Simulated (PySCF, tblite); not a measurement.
# ClGeH₅S₃Si, a small molecule taken as a stand-in for a surface group (GeS unit): NMR shifts, core binding energies and electronic excitations

What NMR shifts, core binding energies and electronic excitations should one expect for `[SH][Ge]([SH])([SH])[SiH2]Cl`?

Computed with tblite 0.8.0 and PySCF 2.14.0; each step states its level. No surroundings beyond the atoms listed, unless a continuum is named. Atoms count from 0, parts from 1.

### 1 The system as given

11 atoms, charge 0, multiplicity 1; geometry: distance geometry start.

### 2 Geometry optimisation with GFN2-xTB

What the job is given:

```
{"job": {"kind": "relax", "xc": "GFN2-xTB", "basis": "xTB"}, "charge": 0, "multiplicity": 1}
S      0.533890    -1.749931    -0.071281
Ge    -0.205595     0.319487     0.314745
S      1.510251     1.618057     0.967229
S     -1.745165     0.289218     1.964560
Si    -1.148605     1.184643    -1.620144
Cl    -3.025587     2.052000    -1.154798
H      1.426136    -2.424586     0.702844
H      2.493150     1.268504     1.844515
H     -2.853937    -0.488386     1.955645
H     -1.342568     0.143968    -2.536553
H     -0.266283     2.183085    -2.149043
```

Method: GFN2-xTB geometry optimisation, gas phase.

Launch:

```console
$ OMP_NUM_THREADS=1 python cluster_run.py task.json out
```

This one command runs all jobs of the session in turn.

What it wrote:

```text
step      E/eV     max force
  0    -560.64922    2.309
  1    -560.89286    1.337
  2    -561.19228    1.637
  3    -561.27157    1.225
  4    -561.42075    0.632
  5    -561.44132    0.555
  6    -561.52181    0.601
  7    -561.56642    0.764
  8    -561.63140    0.947
  9    -561.67475    0.765
 10    -561.69753    0.397
 11    -561.70846    0.367
 12    -561.72479    0.390
 13    -561.74290    0.450
 14    -561.76627    0.464
 15    -561.77855    0.265
 16    -561.78475    0.153
 17    -561.78774    0.166
 18    -561.79123    0.180
 19    -561.79620    0.290
 20    -561.80183    0.356
 21    -561.80757    0.309
 22    -561.81247    0.175
 23    -561.81588    0.145
 24    -561.81795    0.150
 25    -561.82040    0.174
 26    -561.82344    0.202
 27    -561.82628    0.167
 28    -561.82772    0.079
 29    -561.82817    0.044
 30    -561.82841    0.043
 31    -561.82884    0.064
 32    -561.82951    0.095
 33    -561.83055    0.147
 34    -561.83192    0.179
 35    -561.83352    0.162
 36    -561.83487    0.092
 37    -561.83557    0.056
 38    -561.83588    0.044
 39    -561.83617    0.052
 40    -561.83661    0.095
 41    -561.83740    0.130
 42    -561.83862    0.125
 43    -561.83999    0.129
 44    -561.84097    0.093
 45    -561.84154    0.089
 46    -561.84186    0.082
 47    -561.84229    0.049
 48    -561.84287    0.083
 49    -561.84361    0.121
 50    -561.84481    0.131
 51    -561.84594    0.103
 52    -561.84657    0.042
 53    -561.84682    0.048
 54    -561.84701    0.067
 55    -561.84724    0.083
 56    -561.84766    0.068
 57    -561.84827    0.062
 58    -561.84890    0.069
 59    -561.84924    0.090
 60    -561.84963    0.063
 61    -561.85002    0.115
 62    -561.85040    0.060
 63    -561.85065    0.054
 64    -561.85130    0.064
 65    -561.85174    0.047
 66    -561.85245    0.048
 67    -561.85283    0.039
 68    -561.85316    0.039
 69    -561.85335    0.039
 70    -561.85352    0.064
 71    -561.85371    0.068
 72    -561.85401    0.076
 73    -561.85451    0.076
 74    -561.85528    0.099
 75    -561.85622    0.057
 76    -561.85544    0.288
 77    -561.85730    0.033
 78    -561.85757    0.028
 79    -561.85785    0.081
 80    -561.85797    0.030
 81    -561.85807    0.025
 82    -561.85828    0.034
 83    -561.85849    0.036
 84    -561.85877    0.040
 85    -561.85905    0.038
 86    -561.85928    0.037
 87    -561.85944    0.036
 88    -561.85958    0.057
 89    -561.85976    0.064
 90    -561.86011    0.077
 91    -561.86041    0.078
 92    -561.86076    0.070
 93    -561.86116    0.064
 94    -561.86165    0.052
 95    -561.85981    0.319
 96    -561.86227    0.081
 97    -561.86260    0.051
 98    -561.86064    0.324
 99    -561.86303    0.042
100    -561.86327    0.038
101    -561.86350    0.161
102    -561.86399    0.035
103    -561.86421    0.037
104    -561.86483    0.040
105    -561.86497    0.033
106    -561.86531    0.037
107    -561.86559    0.039
108    -561.86586    0.050
109    -561.86606    0.053
110    -561.86625    0.047
111    -561.86643    0.040
112    -561.86660    0.045
113    -561.86668    0.045
114    -561.86679    0.030
115    -561.86682    0.014
116    -561.86684    0.009
117    -561.86685    0.010
118    -561.86686    0.009
119    -561.86687    0.010
120    -561.86688    0.007
```

Along the way:

```tsv
step	energy from step 0 (eV)	largest force (eV/Å)
0	0.0000	2.3095
5	-0.7921	0.5551
10	-1.0483	0.3969
15	-1.1293	0.2647
20	-1.1526	0.3557
25	-1.1712	0.1733
30	-1.1792	0.0427
35	-1.1843	0.1624
40	-1.1874	0.0952
45	-1.1923	0.0886
50	-1.1956	0.1312
55	-1.1980	0.0822
60	-1.2004	0.0631
65	-1.2025	0.0470
70	-1.2043	0.0637
75	-1.2070	0.0574
80	-1.2088	0.0294
85	-1.2098	0.0383
90	-1.2109	0.0765
95	-1.2106	0.3188
100	-1.2141	0.0380
105	-1.2157	0.0322
110	-1.2170	0.0462
115	-1.2176	0.0137
120	-1.2177	0.0075
```

Distances of close pairs at the start and the end, largest changes first:

```tsv
bond	before (Å)	after (Å)	change (Å)
Si4–Cl5	2.119	1.994	-0.125
Ge1–Si4	2.320	2.441	+0.121
Si4–H9	1.400	1.458	+0.058
S0–Ge1	2.231	2.273	+0.042
S2–H7	1.363	1.324	-0.039
S0–H6	1.360	1.324	-0.037
S3–H8	1.354	1.323	-0.031
Ge1–S3	2.257	2.284	+0.027
```

### 3 Relaxing the molecule at PBE0-D3(BJ)/def2-SVP

What the job is given:

```
{"job": {"xc": "PBE0", "basis": "def2-SVP", "d3": "d3bj", "grid": 2, "kind": "geom", "shake": 0.01}, "charge": 0, "multiplicity": 1}
S      0.692682    -2.407984    -0.219968
Ge     0.292601    -0.202427     0.279576
S      2.287263     0.687054     0.833746
S     -0.851955    -0.105248     2.229307
Si    -0.743613     0.847058    -1.671116
Cl    -2.533257     1.539872    -1.102521
H      1.612880    -2.546057     0.702927
H      1.835882     1.353845     1.876726
H     -1.813547    -0.946979     1.830001
H     -0.868184    -0.186188    -2.667034
H      0.121936     1.938555    -2.081345
```

What it wrote:

```text
step   0  E = -4022.60147898  max force = 0.024501
step   1  E = -4022.60894310  max force = 0.006081
step   2  E = -4022.60945077  max force = 0.002355
step   3  E = -4022.60986406  max force = 0.002121
step   4  E = -4022.61074702  max force = 0.010112
step   5  E = -4022.61135007  max force = 0.012355
step   6  E = -4022.61212291  max force = 0.006052
step   7  E = -4022.61240623  max force = 0.001296
step   8  E = -4022.61249489  max force = 0.001436
step   9  E = -4022.61266291  max force = 0.002947
step  10  E = -4022.61279672  max force = 0.002743
step  11  E = -4022.61294659  max force = 0.001888
step  12  E = -4022.61310003  max force = 0.001418
step  13  E = -4022.61328259  max force = 0.002841
step  14  E = -4022.61339979  max force = 0.002699
step  15  E = -4022.61350202  max force = 0.001301
step  16  E = -4022.61354539  max force = 0.000763
step  17  E = -4022.61356500  max force = 0.000573
step  18  E = -4022.61357191  max force = 0.000379
optimisation converged
```

Run time: 5.8 min. Hardware: 1 thread of Arm Neoverse V1, shared host; peak memory 0.74 GiB.

Along the way:

```tsv
step	energy from step 0 (eV)	largest force component (eV/Å)
0	0.0000	1.2599
1	-0.2031	0.3127
2	-0.2169	0.1211
3	-0.2282	0.1091
4	-0.2522	0.5200
5	-0.2686	0.6353
6	-0.2896	0.3112
7	-0.2973	0.0666
8	-0.2998	0.0738
9	-0.3043	0.1515
10	-0.3080	0.1411
11	-0.3120	0.0971
12	-0.3162	0.0729
13	-0.3212	0.1461
14	-0.3244	0.1388
15	-0.3272	0.0669
16	-0.3283	0.0392
17	-0.3289	0.0295
18	-0.3291	0.0195
```

Close pairs (by a distance rule), those that changed most:

```tsv
bond	before (Å)	after (Å)	change (Å)
Si4–Cl5	2.002	2.082	+0.080
S0–Ge1	2.297	2.224	-0.073
Ge1–Si4	2.445	2.384	-0.062
Si4–H9	1.440	1.489	+0.049
S0–H6	1.311	1.352	+0.041
Si4–H10	1.452	1.489	+0.037
S2–H7	1.318	1.352	+0.035
Ge1–S3	2.263	2.228	-0.034
```

The end geometry stands in the next job.

```tsv
at the end point	value
point group (found at 0.08 Å tolerance)	C1
rotational constants (GHz, main isotopes)	1.148, 0.611, 0.590
dipole moment (D)	1.09
```

### 4 Shielding tensors: PBE0/pcSseg-1

What the job is given:

```
{"job": {"kind": "nmr", "xc": "PBE0", "basis": "pcSseg-1"}, "charge": 0, "multiplicity": 1}
S      0.716248    -2.465387    -0.266599
Ge     0.447070    -0.334431     0.309332
S      2.481292     0.507203     0.649822
S     -0.687266    -0.020582     2.201668
Si    -0.738599     0.763634    -1.442759
Cl    -2.752731     0.322909    -1.154288
H      1.308174    -2.798157     0.902132
H      2.019907     1.562591     1.358435
H     -1.881039    -0.091272     1.566091
H     -0.330183     0.289079    -2.793989
H     -0.554006     2.236593    -1.321981
```

With the program's defaults for keys left out, this is: GIAO PBE0/pcSseg-1 NMR shielding, non-relativistic, gas phase.

What it wrote:

```text
coarse grid: 51456 points
cycle   1  E = -4023.0587434851  dE = -2.583e-01  |g| = 9.765e-01  |ddm| = 3.382e+00
cycle   2  E = -4022.9503837902  dE =  1.084e-01  |g| = 1.189e+00  |ddm| = 1.691e+00
cycle   3  E = -4023.1604740668  dE = -2.101e-01  |g| = 1.440e-01  |ddm| = 1.209e+00
cycle   4  E = -4023.1659823119  dE = -5.508e-03  |g| = 4.432e-02  |ddm| = 2.468e-01
cycle   5  E = -4023.1666402837  dE = -6.580e-04  |g| = 4.237e-03  |ddm| = 6.644e-02
cycle   6  E = -4023.1666440920  dE = -3.808e-06  |g| = 2.063e-03  |ddm| = 7.798e-03
final grid: 98808 points
cycle   7  E = -4023.1666838658  dE =  3.705e-07  |g| = 2.378e-03  |ddm| = 6.006e-03
cycle   8  E = -4023.1666831466  dE =  7.192e-07  |g| = 2.841e-03  |ddm| = 7.133e-03
cycle   9  E = -4023.1666855119  dE = -2.365e-06  |g| = 1.773e-04  |ddm| = 3.987e-03
cycle  10  E = -4023.1666855189  dE = -7.022e-09  |g| = 2.810e-05  |ddm| = 2.192e-04
cycle  11  E = -4023.1666855190  dE = -1.492e-10  |g| = 3.665e-06  |ddm| = 2.909e-05
converged SCF energy = -4023.1666855190

GIAO shielding tensors (ppm)
atom      isotropic    diamagn.    paramagn.     s11        s22        s33       span
  0 S      625.967    1057.318    -431.351    530.319    603.432    744.150    213.831
  1 Ge    1227.304    2762.224   -1534.921   1064.574   1252.202   1365.134    300.560
  2 S      664.036    1057.317    -393.281    547.320    597.545    847.243    299.922
  3 S      640.700    1058.169    -417.469    478.687    689.212    754.200    275.513
  4 Si     366.660     877.337    -510.677    331.200    348.899    419.881     88.682
  5 Cl    1015.439    1147.968    -132.529    984.881   1017.619   1043.817     58.937
  6 H       29.903      28.791       1.112     22.170     27.177     40.363     18.193
  7 H       30.128      29.667       0.461     21.289     27.765     41.328     20.039
  8 H       29.078      30.210      -1.132     19.566     27.901     39.766     20.200
  9 H       25.968      26.735      -0.767     21.759     24.690     31.456      9.697
 10 H       26.172      27.113      -0.941     21.579     25.390     31.546      9.967
```

It took 33 s on 1 thread of Arm Neoverse V1, shared host; peak memory 0.99 GiB.

Shifts follow as δ = σ(reference) − σ, with reference shieldings (ppm) from runs at the same level and on the same kind of geometry: $^{1}$H TMS 31.27, $^{29}$Si TMS 352.0, $^{33}$S CS2 496, $^{73}$Ge GeMe4 1330, $^{35}$Cl HCl 943. The references are single molecules in the gas phase.

```tsv
atoms	environment	σ (ppm)	δ (ppm)
H9	hydrogen on a silicon bonded to Cl, Ge	25.97	5.30
H10	hydrogen on a silicon bonded to Cl, Ge	26.17	5.10
H8	hydrogen on a sulfur bonded to Ge	29.08	2.19
H6	hydrogen on a sulfur bonded to Ge	29.90	1.36
H7	hydrogen on a sulfur bonded to Ge	30.13	1.14
S0	sulfur bonded to Ge, H	626	-130
S3	sulfur bonded to Ge, H	641	-145
S2	sulfur bonded to Ge, H	664	-168
Ge1	germanium bonded to 3 S, Si	1227	103
Si4	silicon bonded to Cl, Ge, 2 H	366.7	-14.7
Cl5	chlorine bonded to Si	1015	-72
```

Charges from the same density, by scheme (e):

```tsv
atoms	Mulliken	IAO	Hirshfeld	ESP fit
S0	-0.22	-0.28	-0.14	-0.27
Ge1	-0.11	0.47	0.23	0.12
S2	-0.22	-0.28	-0.14	-0.26
S3	-0.23	-0.29	-0.14	-0.29
Si4	0.67	0.52	0.26	0.19
Cl5	-0.33	-0.31	-0.12	-0.15
```

Mayer bond orders: S0–Ge1 1.11, Ge1–S2 1.08, Ge1–S3 1.08, Ge1–Si4 0.80, Si4–Cl5 0.92.

(Continued in part 2 of 2.)
